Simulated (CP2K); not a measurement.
# AlSiNH4O (SMILES O[SiH]1[NH][AlH]1): GFN1-xTB

What is the energy difference between two shapes of AlSiNH4O at GFN1-xTB? 

The results are computed with CP2K 2026.2.

### Step 1. The system as given

AlSiNH4O: 8 atoms, total charge 0, spin state singlet. As SMILES, `O[SiH]1[NH][AlH]1`. Geometry: a GFN2-xTB relaxation, a rough one for these elements and not checked as a minimum. This is one conformer, not always the lowest.

Bond lengths: O1–Si2 1.634 Å, Si2–N3 1.866 Å, Si2–Al4 2.360 Å, N3–Al4 1.784 Å, O1–H5 0.956 Å, Si2–H6 1.484 Å, N3–H7 1.016 Å, Al4–H8 1.583 Å. Some angles: O1–Si2–N3 113.2°, O1–Si2–Al4 113.5°, N3–Si2–Al4 48.2°, Si2–N3–Al4 80.5°, Si2–Al4–N3 51.2°, O1–Si2–H6 105.7°, N3–Si2–H6 110.1°, Al4–Si2–H6 140.3°, Si2–O1–H5 122.8°, Si2–N3–H7 123.8°.

### Step 2. Energy and gradient at GFN1-xTB

mol.inp reads:

```
&GLOBAL
  PROJECT_NAME mol
  RUN_TYPE ENERGY_FORCE
  PRINT_LEVEL MEDIUM
&END
&FORCE_EVAL
  METHOD QUICKSTEP
  &DFT
    CHARGE 0
    MULTIPLICITY 1
    ! Quickstep
    &QS
      METHOD XTB
      EPS_DEFAULT 1.0E-10
      &XTB
        GFN_TYPE 1
        CHECK_ATOMIC_CHARGES F
      &END
    &END
    ! no periodic images
    &POISSON
      PERIODIC NONE
      POISSON_SOLVER ANALYTIC
    &END
    &SCF
      SCF_GUESS ATOMIC
      EPS_SCF 1.0E-06
      MAX_SCF 30
      &OT ON
        MINIMIZER DIIS
        PRECONDITIONER FULL_ALL
      &END
      &OUTER_SCF
        EPS_SCF 1.0E-06
        MAX_SCF 8
      &END
    &END
    &PRINT
      &MOMENTS
        PERIODIC F
        REFERENCE COM
        MAX_MOMENT 1
      &END
      &MO_CUBES
        NLUMO 5
        NHOMO -1
        WRITE_CUBE F
      &END
      &HIRSHFELD OFF
      &END
    &END
  &END
  &SUBSYS
    &CELL
      ABC [angstrom] 17 15.3 14.7
      PERIODIC NONE
    &END
    &COORD
      O      6.687370     7.016850     8.412375
      Si     7.323750     7.039790     6.907625
      N      8.684150     8.299900     6.703635
      Al     9.673380     6.825350     6.875455
      H      6.016350     7.634360     8.700555
      H      6.193370     7.356870     5.999445
      H      8.520620     9.299030     6.623205
      H     10.983650     6.000970     7.205515
    &END
  &END
  ! extra output
  &PRINT
    &FORCES ON
    &END
  &END
&END
```

The run is started by

```sh
$ OMP_NUM_THREADS=1 cp2k.psmp -i mol.inp > mol.out 2>&1
```

Standard output:

```text
CP2K| version string:                                       CP2K version 2026.2
[...]
 GLOBAL| Method name                                                        CP2K
[...]
 GLOBAL| Run type                                                   ENERGY_FORCE
[...]
                             - Atoms:                                          8
[...]
                             - Spherical basis functions:                     34
[...]
 Number of electrons:                                                         22
[...]
     1 OT DIIS     0.15E+00    0.0     0.13615895       -13.0395597490 -1.30E+01
[...]
    17 OT DIIS     0.15E+00    0.0     0.00000070       -13.2298483204 -9.10E-12
  *** SCF run converged in    17 steps ***
[...]
 TB_DIPOLE| Moment [Debye]         -0.75399502       0.01681416      -0.28172044
 TB_DIPOLE| Derivative [a.u.]       0.00000000       0.00000000       0.00000000
[...]
 ENERGY| Total FORCE_EVAL ( QS ) energy [hartree]            -13.229848320424278
 FORCES| Atomic forces [hartree/bohr]
 FORCES|   Atom     x               y               z               |f|
 FORCES|      1 -1.45188383E-02  9.64991115E-03  1.14468897E-03   1.74707688E-02
 FORCES|      2  3.26508121E-02 -5.44292557E-04 -9.45011391E-03   3.39952414E-02
 FORCES|      3 -2.47544948E-02  2.05486999E-02 -2.65695117E-04   3.21730427E-02
 FORCES|      4 -1.09907419E-02 -3.13465656E-02 -1.86745917E-03   3.32699713E-02
 FORCES|      5 -1.70956754E-03 -5.24074903E-03  9.46864552E-03   1.09564282E-02
 FORCES|      6  1.22746698E-03 -9.34718007E-04  1.68448454E-03   2.28426380E-03
 FORCES|      7  7.51142899E-03  3.25593513E-03 -1.12420563E-03   8.26356565E-03
 FORCES|      8  1.05839345E-02  4.61177898E-03  4.09654801E-04   1.15523154E-02
 FORCES| Sum     3.29597460E-17 -1.04083409E-16  9.54097912E-17
 FORCES| Total atomic force                                       1.44992169E-16
[...]
```

It took 0.73 s on 1 thread of Arm Neoverse N1, shared host; peak memory 0.15 GiB.

### Step 3. The distorted shape, same level

calc.inp reads:

```
&global
   project calc
   run_type ENERGY_FORCE
   print_level MEDIUM
&end global

&force_eval
   method Quickstep
   &dft
      charge 0
      multiplicity 1
      &qs
         method XTB
         eps_default 1.0E-10
         &xtb
            gfn_type 1
            check_atomic_charges F
         &end xtb
      &end qs
      &poisson
         periodic NONE
         poisson_solver ANALYTIC
      &end poisson
      &scf
         scf_guess ATOMIC
         eps_scf 1.0E-06
         max_scf 30
         &ot ON
            minimizer DIIS
            preconditioner FULL_ALL
         &end ot
         &outer_scf
            eps_scf 1.0E-06
            max_scf 8
         &end outer_scf
      &end scf
      &print
         &moments
            periodic F
            reference COM
            max_moment 1
         &end moments
         &mo_cubes
            nlumo 5
            nhomo -1
            write_cube F
         &end mo_cubes
         &hirshfeld OFF
         &end hirshfeld
      &end print
   &end dft
   &subsys
      &cell
         abc [angstrom] 17 15.3 14.7
         periodic NONE
      &end cell
      &coord
         O      6.687370     7.016850     8.412375
         Si     7.323750     7.039790     6.907625
         N      8.783092     8.152417     6.720820
         Al     9.673380     6.825350     6.875455
         H      6.016350     7.634360     8.700555
         H      6.193370     7.356870     5.999445
         H      8.520620     9.299030     6.623205
         H     10.983650     6.000970     7.205515
      &end coord
   &end subsys
   &print
      &forces ON
      &end forces
   &end print
&end force_eval
```

The run is started by

```sh
$ OMP_NUM_THREADS=1 cp2k.psmp -i calc.inp > calc.out 2>&1
```

Standard output:

```text
CP2K| version string:                                       CP2K version 2026.2
[...]
 GLOBAL| Method name                                                        CP2K
[...]
 GLOBAL| Run type                                                   ENERGY_FORCE
[...]
                             - Atoms:                                          8
[...]
                             - Spherical basis functions:                     34
[...]
 Number of electrons:                                                         22
[...]
     1 OT DIIS     0.15E+00    0.0     0.12184859       -13.0156487892 -1.30E+01
[...]
    15 OT DIIS     0.15E+00    0.0     0.00000073       -13.1899501585 -2.59E-11
  *** SCF run converged in    15 steps ***
[...]
 TB_DIPOLE| Moment [Debye]         -0.68986814       0.28326588      -0.33337110
 TB_DIPOLE| Derivative [a.u.]       0.00000000       0.00000000       0.00000000
[...]
 ENERGY| Total FORCE_EVAL ( QS ) energy [hartree]            -13.189950158532765
 FORCES| Atomic forces [hartree/bohr]
 FORCES|   Atom     x               y               z               |f|
 FORCES|      1 -1.52132019E-02  1.38296994E-02  1.51156524E-03   2.06152111E-02
 FORCES|      2  3.13478241E-02 -2.55031323E-02 -8.56981049E-03   4.13102588E-02
 FORCES|      3 -9.68149265E-02  1.87648792E-01 -1.81099588E-02   2.11927275E-01
 FORCES|      4  4.43986793E-02 -1.18189528E-01  8.04160883E-03   1.26509583E-01
 FORCES|      5 -1.92428596E-03 -5.01236561E-03  9.99048456E-03   1.13418018E-02
 FORCES|      6  2.36013064E-03  3.60398534E-03  1.79977412E-03   4.66884502E-03
 FORCES|      7  2.70880439E-02 -6.14403667E-02  5.22227105E-03   6.73494833E-02
 FORCES|      8  8.75773651E-03  5.06291515E-03  1.14065547E-04   1.01165246E-02
 FORCES| Sum    -1.42247325E-16 -6.07153217E-18 -2.07448533E-16
 FORCES| Total atomic force                                       2.51606953E-16
[...]
```

Wall time 0.7 s (1 thread of Arm Neoverse N1, shared host); peak memory 0.15 GiB.

### Step 4. Outcome

Level: GFN1-xTB.

| quantity | value |
| --- | --- |
| first shape: total energy | -13.22985 Eh |
| first shape: dipole moment (from atomic charges alone) | 0.81 D |
| first shape: HOMO energy | -9.51 eV |
| first shape: dispersion energy | -5.98 kJ/mol |
| first shape: largest force on an atom | 1.748 eV/Å |
| distorted shape: total energy | -13.18995 Eh |
| distorted shape: dipole moment (from atomic charges alone) | 0.82 D |
| distorted shape: HOMO energy | -9.19 eV |
| distorted shape: dispersion energy | -5.99 kJ/mol |
| distorted shape: largest force on an atom | 10.898 eV/Å |
| energy change with the atoms displaced | 1.086 eV |

What this shows: With the atoms displaced the energy rises by 1.09 eV (25 kcal/mol). The first shape isn't relaxed at this level, so the change isn't measured from a minimum. The largest force (first shape) is 1.75 eV/Å: the shape isn't a stationary point for this species at this level. The dipole (first shape) comes from point charges on the atoms alone, without atomic dipoles, so it is partial. The dipole (distorted shape) comes from point charges on the atoms alone, without atomic dipoles, so it is partial.
